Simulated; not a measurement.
Task: a ladder of methods at one geometry of Cl₂HOSSi, SMILES O[Si]([S])(Cl)Cl, with the program through its Python package. Give the script and its output. Use (for the species named): PBE, cc-pVDZ basis, multiplicity 2. The script varies functional: pbe, r2scan0, pbe0, revpbe.

```yaml
atoms:
  - { symbol: O, position_ang: [-0.9826, 0.2705, 0.8362] }
  - { symbol: Si, position_ang: [0.1406, 0.0457, -0.3034] }
  - { symbol: S, position_ang: [1.3802, -1.4174, 0.4938] }
  - { symbol: Cl, position_ang: [-0.6829, -0.5430, -2.0222] }
  - { symbol: Cl, position_ang: [1.0992, 1.8009, -0.6615] }
  - { symbol: H, position_ang: [-0.9124, -0.2206, 1.6109] }
```

`cl2hossi.py`
```python
# -*- coding: utf-8 -*-
from pathlib import Path

import dft as az
import numpy as np


def main():
    geometry_ang = [
        ("O", (-0.9826, 0.2705, 0.8362)),
        ("Si", (0.1406, 0.0457, -0.3034)),
        ("S", (1.3802, -1.4174, 0.4938)),
        ("Cl", (-0.6829, -0.543, -2.0222)),
        ("Cl", (1.0992, 1.8009, -0.6615)),
        ("H", (-0.9124, -0.2206, 1.6109)),
    ]
    geometry = az.Crystal.molecule()
    for symbol, xyz in geometry_ang:
        geometry = geometry.atom(symbol, xyz)

    setup = geometry.calculation()
    setup = setup.basis(gaussian="cc-pVDZ").spin("collinear", total=1)

    print("functional    E (Ha)        dipole (D)   HOMO (eV)  LUMO (eV)")
    for name in ["pbe", "r2scan0", "pbe0", "revpbe"]:
        report = setup.functional(name).forces().orbitals().run(threads=1, runs_dir="runs").report
        lines = Path(report["orbitals_path"]).read_text().splitlines()
        field_of = lambda key: [line.split("=")[1].strip() for line in lines if line.startswith(key)]
        orbitals = [(27.211386 * float(e), s, float(n)) for e, s, n in zip(field_of("Ene="), field_of("Spin="), field_of("Occup="))]
        homo = max(e for e, _, n in orbitals if n > 0.5)
        lumo = min(e for e, _, n in orbitals if n < 0.5)
        dipole = 4.803205 * np.linalg.norm(report["charge_distribution"]["dipole_moment_e_ang"])
        print(f"{name:10s} {report['free_energy_ev'] / 27.211386246:14.6f} {dipole:9.3f} {homo:11.3f} {lumo:10.3f}")


if __name__ == "__main__":
    main()
```

Output of `python cl2hossi.py`:
```text
functional    E (Ha)        dipole (D)   HOMO (eV)  LUMO (eV)
pbe          -1683.265451     1.458      -6.441     -6.220
r2scan0      -1683.880810     1.709      -8.111     -5.041
pbe0         -1683.407836     1.643      -7.871     -5.244
revpbe       -1683.706807     1.498      -6.417     -6.127
```

Reading the output:
- Total energies depend on the basis set; only differences at equal settings carry meaning.
- The geometry is a force-field or estimated start, not a minimum of this method, and the basis set is short of its limit. A lower total doesn't mark the better method: functionals have no common bound, and MP2 and coupled cluster aren't variational.
- Levels such as HOMO and LUMO are orbital energies: with these approximate functionals they aren't the ionisation energy and electron affinity, and their gap isn't the fundamental gap.
- For Al to Cl the sets with a tight d function, cc-pV(X+d)Z, are usual.
- Wall time of the script: 3.5 min on 1 thread of Arm Neoverse V2, with other jobs on the host, peak memory 0.48 GiB.
